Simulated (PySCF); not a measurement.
# C5H11NSe: magnetic properties

Aim: compute the magnetic properties of C5H11NSe (`C[C@@H]1NC[C@H]1C[SeH]`).

Computed with PySCF 2.14.0 and routines of our own; the level stands in each step. Atoms count from 0.

## 1. The system as given

18 atoms, charge 0, multiplicity 1; geometry from: GFN2-xTB.

## 2. Magnetic properties: GIAO B97-2/pcSseg-1

Job settings and geometry (Å):

```
{"job": {"kind": "mag", "xc": "B97-2", "basis": "pcSseg-1", "isotopologues": 2}, "charge": 0, "multiplicity": 1}
C     -0.817871    -1.750683    -0.718897
C     -0.744550    -0.499688     0.135222
N     -1.747541     0.516018    -0.207544
C     -0.745230     1.580038    -0.211080
C      0.367177     0.516545    -0.196148
C      1.460902     0.700288     0.826299
Se     2.549007    -0.931983     1.059033
H     -0.883921    -1.477555    -1.768257
H      0.069209    -2.359292    -0.558699
H     -1.696388    -2.334220    -0.456557
H     -0.727567    -0.776124     1.200124
H     -2.524557     0.625075     0.432818
H     -0.803105     2.212117    -1.099522
H     -0.734968     2.218220     0.680860
H      0.790682     0.345330    -1.187261
H      1.049447     0.896903     1.818672
H      2.137257     1.513328     0.555470
H      2.993258    -0.987999    -0.316190
```

Level: GIAO B97-2/pcSseg-1 magnetisability, rotational g tensor and spin-rotation constants, non-relativistic, gas phase.

The run is started by

```console
$ OMP_NUM_THREADS=1 python excited_run.py task.json out
```

One launch serves the whole session: the jobs run in the order shown.

Standard output:

```text
coarse grid: 65544 points
cycle   1  E = -2653.6319857242  dE = -2.485e-01  |g| = 6.872e-01  |ddm| = 3.815e+00
cycle   2  E = -2653.6254112473  dE =  6.574e-03  |g| = 5.274e-01  |ddm| = 8.936e-01
cycle   3  E = -2653.6745387151  dE = -4.913e-02  |g| = 1.641e-01  |ddm| = 6.211e-01
cycle   4  E = -2653.6805460459  dE = -6.007e-03  |g| = 3.419e-02  |ddm| = 1.844e-01
cycle   5  E = -2653.6807978199  dE = -2.518e-04  |g| = 9.141e-03  |ddm| = 3.753e-02
cycle   6  E = -2653.6808163290  dE = -1.851e-05  |g| = 1.287e-03  |ddm| = 7.664e-03
cycle   7  E = -2653.6808165964  dE = -2.674e-07  |g| = 6.685e-04  |ddm| = 1.686e-03
final grid: 139200 points
cycle   8  E = -2653.6807232399  dE = -8.969e-08  |g| = 8.853e-04  |ddm| = 3.479e-03
cycle   9  E = -2653.6807230103  dE =  2.296e-07  |g| = 1.298e-03  |ddm| = 2.089e-03
cycle  10  E = -2653.6807234439  dE = -4.335e-07  |g| = 8.363e-05  |ddm| = 1.245e-03
cycle  11  E = -2653.6807234454  dE = -1.557e-09  |g| = 1.336e-05  |ddm| = 7.751e-05
cycle  12  E = -2653.6807234454  dE = -3.274e-11  |g| = 5.602e-06  |ddm| = 2.221e-05
converged SCF energy = -2653.6807234454

Magnetisability tensor (1e-30 J/T^2)
    -1569.44       46.94       -8.64
       46.94    -1605.46       -2.05
       -8.64       -2.05    -1373.42
isotropic -1516.11   principal values   -1637.77  -1537.59  -1372.96
isotropic susceptibility -91.302 1e-6 cm^3/mol

Inertial axes            a          b          c
rot. const./GHz      3.5261     0.8865     0.7487
chi total           -95.178    -94.853    -83.875
chi diamagnetic    -491.646  -1352.830  -1617.413
chi paramagnetic    396.468   1257.976   1533.538
quadrupole/D A       -8.679      1.922      6.756
g nuclear            0.6533     0.5203     0.5315
g electronic        -0.6568    -0.5239    -0.5394
g total             -0.0034    -0.0036    -0.0079

Spin-rotation constants (kHz, H = +C I.J)
atom  isotope        aa         bb         cc
  2    14N        0.162      0.037      0.036
  7     1H       -0.328     -0.093      0.004
  8     1H        0.042     -0.077     -0.082
  9     1H       -0.272     -0.040     -0.051
 10     1H       -0.301     -0.091      0.029
 11     1H       -0.280     -0.116     -0.011
 12     1H       -0.213     -0.077     -0.000
 13     1H       -0.359     -0.020     -0.027
 14     1H       -0.420     -0.095      0.030
 15     1H       -0.371     -0.095      0.015
 16     1H       -0.340     -0.012     -0.043
 17     1H       -0.443     -0.110      0.018
  0    13C*       0.582      0.124      0.127
  1    13C*       0.628      0.207      0.172
  3    13C*       0.609      0.187      0.150
  4    13C*       0.717      0.151      0.139
  5    13C*       0.559      0.155      0.132
  6   77Se*       4.699      1.224      1.064
* in the singly substituted isotopologue

Isotopologues: g along a, b, c
2H    at 7,8,9,10,11,12    -0.0027    -0.0033    -0.0072
13C   at 0                 -0.0033    -0.0036    -0.0078
```

Run time: 79 s. Hardware: 1 thread of Arm Neoverse N1, shared host; peak memory 0.97 GiB.

From this job:

| quantity | value |
| --- | --- |
| magnetisability | -1516·10⁻³⁰ J/T² |
| molar susceptibility | -91.3·10⁻⁶ cm³/mol |
| rotational g (a, b, c) | -0.0034, -0.0036, -0.0079 |

The fields below are evaluated on a grid from the run's orbitals.

Frontier orbitals at B97-2/pcSseg-1, with the share of their density that lies nearest to each atom:

| orbital | energy (eV) | lies on |
| --- | --- | --- |
| HOMO | -6.17 | N2 62 %; H11 7 % |
| LUMO | 0.25 | Se6 42 %; H17 20 %; C5 13 % |

ELF in a plane through or near 6 of the atoms.

Ten even steps from ' ' (0.00) to '@' (1.00):
```
                                                        
                                                        
                                                        
                  ..==##++..      ....                  
                  ==@@@@@@##    ::--------::......      
          ::++++--**@@@@@@%%    ==**######**++====..    
        ::**%%%%##==##@@@@##    ==****++++******++--    
        --**%%%%##**++++--..    ..====--==**####**--    
          ..----==**%%%%++==--::..--++**==------::      
                  --**++##%%##++****++**==::            
            ..::==**##++**%%::..%%##--##@@@@##::        
          ..==##%%##++++..==**++##**++@@@@@@@@##        
          ..--**%%==--%%**--####::  ..**@@@@@@++        
            ..::++++++##--::%%%%==      ::::..          
                ......::**%%@@@@%%..                    
                        --##@@@@%%::                    
                        ..::++**--                      
                                                        
                                                        
                                                        
```
The map spans 10.4 Å across and 10.0 Å up, centred on the molecule. Atoms in the plane (x, y in Å): C0 (-1.5, 1.4), N2 (-1.5, -1.1), C3 (-0.2, -1.7), C4 (0.4, -0.3), H8 (-0.9, 2.3), H16 (2.6, -0.6).

On the surface of density 0.002 e/bohr³ the electrostatic potential runs from -1.60 V near N2 to 1.13 V near H11.

## 3. Magnetic properties: GIAO BP86/def2-SVP

The job, as its differences from that of step 2:

```diff
@@ -1,2 +1,2 @@
-{"job": {"kind": "mag", "xc": "B97-2", "basis": "pcSseg-1", "isotopologues": 2}, "charge": 0, "multiplicity": 1}
+{"job": {"kind": "mag", "xc": "BP86", "basis": "def2-SVP"}, "charge": 0, "multiplicity": 1}
 C     -0.817871    -1.750683    -0.718897
```

With the program's defaults for keys left out, this is: GIAO BP86/def2-SVP magnetisability, rotational g tensor and spin-rotation constants, non-relativistic, gas phase.

Standard output:

```text
coarse grid: 65544 points
cycle   1  E = -2653.1275042780  dE = -3.209e-01  |g| = 5.496e-01  |ddm| = 4.475e+00
cycle   2  E = -2653.0220487094  dE =  1.055e-01  |g| = 8.401e-01  |ddm| = 1.918e+00
cycle   3  E = -2653.2056923717  dE = -1.836e-01  |g| = 1.151e-01  |ddm| = 1.311e+00
cycle   4  E = -2653.2089023301  dE = -3.210e-03  |g| = 4.610e-02  |ddm| = 2.416e-01
cycle   5  E = -2653.2094167013  dE = -5.144e-04  |g| = 9.540e-03  |ddm| = 5.823e-02
cycle   6  E = -2653.2094327059  dE = -1.600e-05  |g| = 4.742e-03  |ddm| = 1.488e-02
cycle   7  E = -2653.2094380765  dE = -5.371e-06  |g| = 8.294e-04  |ddm| = 5.893e-03
final grid: 139200 points
cycle   8  E = -2653.2093505433  dE =  1.481e-07  |g| = 1.501e-03  |ddm| = 7.365e-03
cycle   9  E = -2653.2093485935  dE =  1.950e-06  |g| = 3.083e-03  |ddm| = 5.952e-03
cycle  10  E = -2653.2093511589  dE = -2.565e-06  |g| = 1.651e-04  |ddm| = 3.758e-03
cycle  11  E = -2653.2093511668  dE = -7.925e-09  |g| = 4.039e-05  |ddm| = 2.711e-04
cycle  12  E = -2653.2093511672  dE = -3.806e-10  |g| = 8.644e-06  |ddm| = 6.093e-05
converged SCF energy = -2653.2093511672

Magnetisability tensor (1e-30 J/T^2)
    -1551.05       45.74       -6.85
       45.74    -1585.49       -3.74
       -6.85       -3.74    -1369.56
isotropic -1502.03   principal values   -1617.15  -1519.80  -1369.15
isotropic susceptibility -90.455 1e-6 cm^3/mol

Inertial axes            a          b          c
rot. const./GHz      3.5261     0.8865     0.7487
chi total           -94.036    -93.756    -83.571
chi diamagnetic    -491.777  -1351.558  -1616.109
chi paramagnetic    397.741   1257.802   1532.538
quadrupole/D A       -7.072      1.147      5.925
g nuclear            0.6533     0.5203     0.5315
g electronic        -0.6589    -0.5238    -0.5390
g total             -0.0056    -0.0035    -0.0076

Spin-rotation constants (kHz, H = +C I.J)
atom  isotope        aa         bb         cc
  2    14N        0.151      0.036      0.031
  7     1H       -0.335     -0.096      0.003
  8     1H        0.046     -0.079     -0.084
  9     1H       -0.280     -0.041     -0.053
 10     1H       -0.302     -0.092      0.030
 11     1H       -0.284     -0.119     -0.013
 12     1H       -0.215     -0.079     -0.002
 13     1H       -0.365     -0.020     -0.028
 14     1H       -0.424     -0.097      0.031
 15     1H       -0.380     -0.097      0.016
 16     1H       -0.344     -0.011     -0.044
 17     1H       -0.455     -0.113      0.020
  0    13C*       0.536      0.115      0.116
  1    13C*       0.580      0.196      0.161
  3    13C*       0.558      0.175      0.139
  4    13C*       0.676      0.140      0.129
  5    13C*       0.520      0.145      0.126
  6   77Se*       4.508      1.189      1.008
* in the singly substituted isotopologue
```

Wall time 62 s (1 thread of Arm Neoverse N1, shared host); peak memory 0.68 GiB.

In short:

| quantity | value |
| --- | --- |
| magnetisability | -1502·10⁻³⁰ J/T² |
| molar susceptibility | -90.5·10⁻⁶ cm³/mol |
| rotational g (a, b, c) | -0.0056, -0.0035, -0.0076 |

## 4. Magnetic properties: common gauge origin BLYP/pcSseg-0

The job, as its differences from that of step 3:

```diff
@@ -1,2 +1,2 @@
-{"job": {"kind": "mag", "xc": "BP86", "basis": "def2-SVP"}, "charge": 0, "multiplicity": 1}
+{"job": {"kind": "mag", "xc": "BLYP", "basis": "pcSseg-0", "gauge": [0, 0, 50], "scf": {"max_cycle": 83}}, "charge": 0, "multiplicity": 1}
 C     -0.817871    -1.750683    -0.718897
```

Level: common gauge origin BLYP/pcSseg-0 magnetisability, rotational g tensor and spin-rotation constants, non-relativistic, gas phase.

Standard output:

```text
final grid: 139200 points
cycle   1  E = -2649.9940865201  dE = -8.945e-01  |g| = 5.102e-01  |ddm| = 4.335e+00
cycle   2  E = -2649.9188924197  dE =  7.519e-02  |g| = 7.377e-01  |ddm| = 1.987e+00
cycle   3  E = -2650.0593127015  dE = -1.404e-01  |g| = 9.318e-02  |ddm| = 1.335e+00
cycle   4  E = -2650.0608944436  dE = -1.582e-03  |g| = 5.626e-02  |ddm| = 2.738e-01
cycle   5  E = -2650.0616605789  dE = -7.661e-04  |g| = 7.130e-03  |ddm| = 7.719e-02
cycle   6  E = -2650.0616737340  dE = -1.316e-05  |g| = 2.362e-03  |ddm| = 1.696e-02
cycle   7  E = -2650.0616751893  dE = -1.455e-06  |g| = 5.790e-04  |ddm| = 5.013e-03
cycle   8  E = -2650.0616752765  dE = -8.721e-08  |g| = 1.767e-04  |ddm| = 1.309e-03
cycle   9  E = -2650.0616752843  dE = -7.817e-09  |g| = 4.609e-05  |ddm| = 3.232e-04
cycle  10  E = -2650.0616752848  dE = -5.343e-10  |g| = 1.348e-05  |ddm| = 8.794e-05
converged SCF energy = -2650.0616752848

Magnetisability tensor (1e-30 J/T^2)
 -9290956.02    59732.63   -35300.16
    59732.63 -9375250.59    11620.40
   -35300.16    11620.40   -15427.47
isotropic -6227211.36   principal values -9406283.74-9260071.09 -15279.26
isotropic susceptibility -375011.440 1e-6 cm^3/mol

Inertial axes            a          b          c
rot. const./GHz      3.5261     0.8865     0.7487
chi total       -503706.469-539314.343 -82013.506
chi diamagnetic    -493.555  -1354.927  -1619.436
chi paramagnetic-503212.914-537959.416 -80394.071
quadrupole/D A       -8.850      2.072      6.779
g nuclear            0.6533     0.5203     0.5315
g electronic       833.6052   224.0467    28.2769
g total            834.2585   224.5670    28.8083

Spin-rotation constants (kHz, H = +C I.J)
atom  isotope        aa         bb         cc
  2    14N        1.182      0.687      0.592
  7     1H       65.866     18.675      4.355
  8     1H       28.166      0.499      0.586
  9     1H      -13.805     -3.573      6.088
 10     1H      -72.124    -19.533      0.913
 11     1H      -67.339    -10.858      5.526
 12     1H       39.855     17.599      1.726
 13     1H      -50.549     -7.846     -1.557
 14     1H       87.421     22.628      1.250
 15     1H      -96.381    -18.680     -1.507
 16     1H       17.625      9.293     -4.935
 17     1H      202.944     47.362      0.294
  0    13C*       4.414      1.098      0.917
  1    13C*      -3.485     -0.987      0.640
  3    13C*      -0.607      1.655      0.208
  4    13C*       6.353      2.195      0.144
  5    13C*      -4.546      1.005     -0.095
  6   77Se*       8.866     -2.312      0.877
* in the singly substituted isotopologue
```

It took 17 s on 1 thread of Arm Neoverse N1, shared host; peak memory 0.45 GiB.

It converged, yet the result is unsound: a common gauge origin replaces GIAOs, so the magnetic properties depend on where the origin lies.

## 5. The levels compared

| level | ξ (10⁻³⁰ J/T²) | g(a) | g(b) | gap (eV) | functions | time |
| --- | --- | --- | --- | --- | --- | --- |
| GIAO B97-2/pcSseg-1 | -1516 | -0.0034 | -0.0036 | 6.42 | 198 | 79 s |
| GIAO BP86/def2-SVP | -1502 | -0.0056 | -0.0035 | 4.38 | 171 | 62 s |

## 6. Outcome

```
                                            quantity                               value
       magnetisability (step 2, GIAO B97-2/pcSseg-1)                    -1516·10⁻³⁰ J/T²
  molar susceptibility (step 2, GIAO B97-2/pcSseg-1)                  -91.3·10⁻⁶ cm³/mol
rotational g (a, b, c) (step 2, GIAO B97-2/pcSseg-1)           -0.0034, -0.0036, -0.0079
               surface potential, least and greatest                  -1.60 V and 1.13 V
                     magnetisability over the levels           -1516 to -1502·10⁻³⁰ J/T²
                                                runs  0 failed, 1 ended on unsound input
```

Steps that list no spin-orbit terms leave them out, which matters at and beside the heavy atoms. The magnetisability spreads by 0.9 % over 2 levels of like cost. Two levels can agree by chance, so this spread shows no convergence. Vibrational averaging and real surroundings are missing from these values.
